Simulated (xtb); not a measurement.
**doublet C3H7NSi+: a chain of runs**

Aim: a structure relaxation (doublet C3H7NSi+, GFN2-xTB), then vibrational wavenumbers (doublet C3H7NSi+, GFN2-xTB) of C3H7NSi. 

The calculation is run with xtb 6.7.1.

6 further runs of the same task are left out: 1 that didn't finish, 5 set aside as unsound or not needed.

## Step 1: The molecule

The species is C3H7NSi+ (12 atoms), meant as a doublet with charge +1. SMILES of the parent species: `NC1=C([SiH3])C1`. Geometry: a rough force-field guess. This is one conformer, not always the lowest. That shape belongs to the parent species and isn't relaxed for this state. The run starts from this shape.

Bond lengths: N1–C2 1.256 Å, C2–C3 1.264 Å, C3–Si4 1.734 Å, C2–C5 1.434 Å, C3–C5 1.470 Å, N1–H6 1.079 Å, N1–H7 1.021 Å, Si4–H8 1.504 Å, Si4–H9 1.429 Å, Si4–H10 1.536 Å, C5–H11 1.056 Å, C5–H12 1.054 Å. Some angles: N1–C2–C3 157.6°, N1–C2–C5 136.7°, C3–C2–C5 65.7°, C2–C3–Si4 156.6°, C2–C3–C5 62.7°, Si4–C3–C5 140.3°, C2–C5–C3 51.6°, C2–N1–H6 116.0°, C2–N1–H7 118.6°, C3–Si4–H8 110.2°.

## Step 2: A geometry optimisation at GFN2-xTB (GBSA cs2) (run 1)

Contents of .CHRG:

```
1
```

Contents of .UHF:

```
1
```

Contents of coord:

```
$coord
     -2.163925385309      1.677320908218     -3.059655568382  n
     -0.818440384575      0.375299608351     -1.600220082333  c
      0.136249253586     -0.348276524769      0.466006462333  c
      0.820519083313     -0.224121518381      3.667391490061  si
      0.942784363576     -1.668817140657     -1.841916053673  c
     -2.808510966419      3.464623876889     -2.321717516715  h
     -1.574330834426      1.928843455406     -4.880028744234  h
     -0.322765222086      2.105910793283      4.823714905720  h
      3.424750655659     -0.237349601253      4.379440293820  h
     -0.459770366121     -2.442282043466      5.032151697266  h
      2.767125964290     -1.232668351093     -2.521083622863  h
      0.201822750110     -3.502607371994     -2.079643600151  h
$end
```

Started as:

```console
$ xtb coord --gbsa cs2 -o vtight --acc 0.1 --cma -v --gfn 2 | tee coord.out
```

The program printed:

```text
* xtb version 6.7.1
[...]
      * Solvation model:               GBSA
        Solvent                        cs2
[...]
        Solvent mass                       7.6140E+01 g/mol
[...]
          :  # basis functions                  33          :
[...]
          :  # electrons                        27          :
[...]
          :  Hamiltonian                  GFN2-xTB          :
[...]
          :  net charge                          1          :
          :  unpaired electrons                  1          :
[...]
   *** convergence criteria satisfied after 16 iterations ***
[...]
   *** GEOMETRY OPTIMIZATION CONVERGED AFTER 21 ITERATIONS ***
[...]
   *** convergence criteria satisfied after 3 iterations ***
[...]
         ::                     SUMMARY                     ::
         :::::::::::::::::::::::::::::::::::::::::::::::::::::
         :: total energy             -14.155036479021 Eh    ::
         :: total w/o Gsasa/hb       -14.149732153318 Eh    ::
         :: gradient norm              0.000165513954 Eh/a0 ::
         :: HOMO-LUMO gap              3.671975361783 eV    ::
         ::.................................................::
         :: HOMO orbital eigv.       -12.395463868100 eV    ::
         :: LUMO orbital eigv.        -8.723488506316 eV    ::
         ::.................................................::
         :: SCC energy               -14.378317572473 Eh    ::
         :: -> isotropic ES            0.100753940051 Eh    ::
         :: -> anisotropic ES         -0.011879846507 Eh    ::
         :: -> anisotropic XC          0.011822591745 Eh    ::
         :: -> dispersion             -0.005768176178 Eh    ::
         :: -> Gsolv                  -0.051476281045 Eh    ::
         ::    -> Gelec               -0.046171955341 Eh    ::
[...]
        14        1.0000           -0.4555249             -12.3955 (HOMO)
        15                         -0.3205823              -8.7235 (LUMO)
[...]
     #   Z          covCN         q      C6AA      α(0)
     1   7 n        2.631    -0.118    23.574     7.211
     2   6 c        2.870     0.129    25.169     8.224
     3   6 c        2.836    -0.082    30.047     8.983
     4  14 si       3.634     0.451    98.880    19.074
     5   6 c        3.805    -0.067    21.787     6.645
     6   1 h        0.860     0.246     0.900     1.486
     7   1 h        0.860     0.247     0.896     1.483
     8   1 h        0.920    -0.037     3.785     3.043
     9   1 h        0.919    -0.018     3.385     2.877
    10   1 h        0.918    -0.009     3.225     2.809
    11   1 h        0.925     0.129     1.543     1.943
    12   1 h        0.925     0.129     1.541     1.942
[...]
     #   Z sym  total        # sym  WBO       # sym  WBO       # sym  WBO
 ---------------------------------------------------------------------------
     1   7 n    3.561 --     2 c    1.507     7 h    0.913     6 h    0.913
                             3 c    0.105
     2   6 c    3.914 --     1 n    1.507     3 c    1.351     5 c    1.006
     3   6 c    3.630 --     2 c    1.351     5 c    1.015     4 si   0.918
                             1 n    0.105
     4  14 si   3.609 --     3 c    0.918     8 h    0.899     9 h    0.866
                            10 h    0.844
     5   6 c    3.922 --     3 c    1.015     2 c    1.006    11 h    0.896
                            12 h    0.896
     6   1 h    0.940 --     1 n    0.913
     7   1 h    0.939 --     1 n    0.913
     8   1 h    0.999 --     4 si   0.899
     9   1 h    0.998 --     4 si   0.866
[...]
molecular dipole:
                 x           y           z       tot (Debye)
 q only:        1.137      -0.440       0.058
   full:        1.233      -0.460       0.051       3.347
molecular quadrupole (traceless):
[...]
          | TOTAL ENERGY              -14.155036479021 Eh   |
          | GRADIENT NORM               0.000165513954 Eh/α |
          | HOMO-LUMO GAP               3.671975361783 eV   |
           -------------------------------------------------
[...]
```

Standard error:

```text
normal termination of xtb
```

Wall time 0.12 s (1 thread of Intel Xeon 6975P-C (Granite Rapids), shared host).

Step by step:

```csv
step,energy from the first frame kept (eV)
0,0.0000
1,-0.9432
2,-1.1578
3,-1.2069
4,-1.2256
5,-1.2340
6,-1.2394
7,-1.2434
8,-1.2447
9,-1.2455
10,-1.2460
11,-1.2464
12,-1.2467
13,-1.2469
14,-1.2470
15,-1.2470
16,-1.2471
17,-1.2471
18,-1.2471
19,-1.2471
20,-1.2471
```

After the run. Bond lengths: N1–C2 1.294 Å, C2–C3 1.373 Å, C3–Si4 1.878 Å, C2–C5 1.463 Å, C3–C5 1.493 Å, N1–H6 1.015 Å, N1–H7 1.015 Å, Si4–H8 1.458 Å, Si4–H9 1.461 Å, Si4–H10 1.466 Å, C5–H11 1.089 Å, C5–H12 1.089 Å. Some angles: N1–C2–C3 150.2°, N1–C2–C5 146.4°, C3–C2–C5 63.4°, C2–C3–Si4 151.2°, C2–C3–C5 61.2°, Si4–C3–C5 147.5°, C2–C5–C3 55.3°, C2–N1–H6 120.9°, C2–N1–H7 121.1°, C3–Si4–H8 105.7°.

## Step 3: Cation: vibrational wavenumbers at GFN2-xTB (GBSA cs2, imaginary cutoff -100 1/cm) (run 2)

Contents of xtb.inp:

```
$hess
   step=0.002
$thermo
   imagthr=-100
$end
```

Contents of struc.tmol:

```
$coord
      4.073777093162     -1.702227498540     -0.105238847880  n
      2.214494456404     -0.117163019727     -0.008919507308  c
     -0.333442174690      0.360200696615      0.086133716760  c
     -3.703882101528     -0.744892243805      0.194868557971  si
      1.457281198266      2.540604493731      0.080483435648  c
      3.754848015109     -3.593824452030     -0.134397321983  h
      5.893375481303     -1.095341953617     -0.151310370799  h
     -3.612948480411     -3.457348431309     -0.282892000856  h
     -4.986004585303      0.765735922960     -1.728249027276  h
     -4.477970613958     -0.068067935009      2.766899197155  h
      1.617303206500      3.727673753437     -1.592717869618  h
      1.736374849612      3.642806153180      1.795655558142  h
$end
```

Started as:

```console
$ xtb struc.tmol --hess -c 1 -u 1 --gbsa cs2 --cma -v --acc 0.1 -I xtb.inp | tee struc.out
```

The program printed, cut to the lines that bear on the results:

```text
* xtb version 6.7.1
[...]
      * Solvation model:               GBSA
        Solvent                        cs2
[...]
        Solvent mass                       7.6140E+01 g/mol
[...]
          :  # basis functions                  33          :
[...]
          :  # electrons                        27          :
[...]
          :  Hamiltonian                  GFN2-xTB          :
[...]
          :  net charge                          1          :
          :  unpaired electrons                  1          :
[...]
   *** convergence criteria satisfied after 15 iterations ***
[...]
         ::                     SUMMARY                     ::
         :::::::::::::::::::::::::::::::::::::::::::::::::::::
         :: total energy             -14.155049320265 Eh    ::
         :: total w/o Gsasa/hb       -14.149732155756 Eh    ::
         :: gradient norm              0.000218398530 Eh/a0 ::
         :: HOMO-LUMO gap              3.671971144918 eV    ::
         ::.................................................::
         :: HOMO orbital eigv.       -12.395466412990 eV    ::
         :: LUMO orbital eigv.        -8.723495268072 eV    ::
         ::.................................................::
         :: SCC energy               -14.378330264784 Eh    ::
         :: -> isotropic ES            0.100753777950 Eh    ::
         :: -> anisotropic ES         -0.011879883477 Eh    ::
         :: -> anisotropic XC          0.011822577114 Eh    ::
         :: -> dispersion             -0.005768171048 Eh    ::
         :: -> Gsolv                  -0.051489090428 Eh    ::
         ::    -> Gelec               -0.046171925918 Eh    ::
[...]
        14        1.0000           -0.4555249             -12.3955 (HOMO)
        15                         -0.3205825              -8.7235 (LUMO)
[...]
molecular dipole:
                 x           y           z       tot (Debye)
 q only:        1.072       0.479      -0.014
   full:        1.167       0.502      -0.011       3.229
molecular quadrupole (traceless):
[...]
          | TOTAL ENERGY              -14.155049318060 Eh   |
          | TOTAL ENTHALPY            -14.062710160116 Eh   |
          | TOTAL FREE ENERGY         -14.102276350552 Eh   |
          | GRADIENT NORM               0.000218348713 Eh/α |
[...]
```

Standard error:

```text
normal termination of xtb
```

Run time: 0.32 s. Hardware: 1 thread of Intel Xeon 6975P-C (Granite Rapids), shared host.

## Step 4: What came out

| quantity | value |
| --- | --- |
| run 1, GFN2-xTB: total energy at the end | -14.15504 Eh |
| run 1, GFN2-xTB: HOMO energy (partly filled) | -12.40 eV |
| run 1, GFN2-xTB: LUMO energy | -8.72 eV |
| run 1, GFN2-xTB: dispersion energy | -15.14 kJ/mol |
| run 1, GFN2-xTB: solvent term in the energy | -135.2 kJ/mol |
| run 1, GFN2-xTB: mean polarisability (D4 model) | 65.7 bohr³ |
| cation: total energy | -14.15505 Eh |
| cation: HOMO energy (partly filled) | -12.40 eV |
| cation: LUMO energy | -8.72 eV |
| cation: dispersion energy | -15.14 kJ/mol |
| cation: solvent term in the energy | -135.2 kJ/mol |
| cation: mean polarisability (D4 model) | 65.7 bohr³ |
| cation: lowest harmonic wavenumber | 20i cm⁻¹ (imaginary) |
| cation: highest harmonic wavenumber | 3388 cm⁻¹ |

The optimisation (run 1, GFN2-xTB) took 21 steps and changed the energy by -1.247 eV. 1 mode is imaginary (lowest 20i cm⁻¹); so small a value may be numerical noise or a very soft motion. Mulliken charges (cation) run from -0.12 on N1 to +0.45 on Si4.
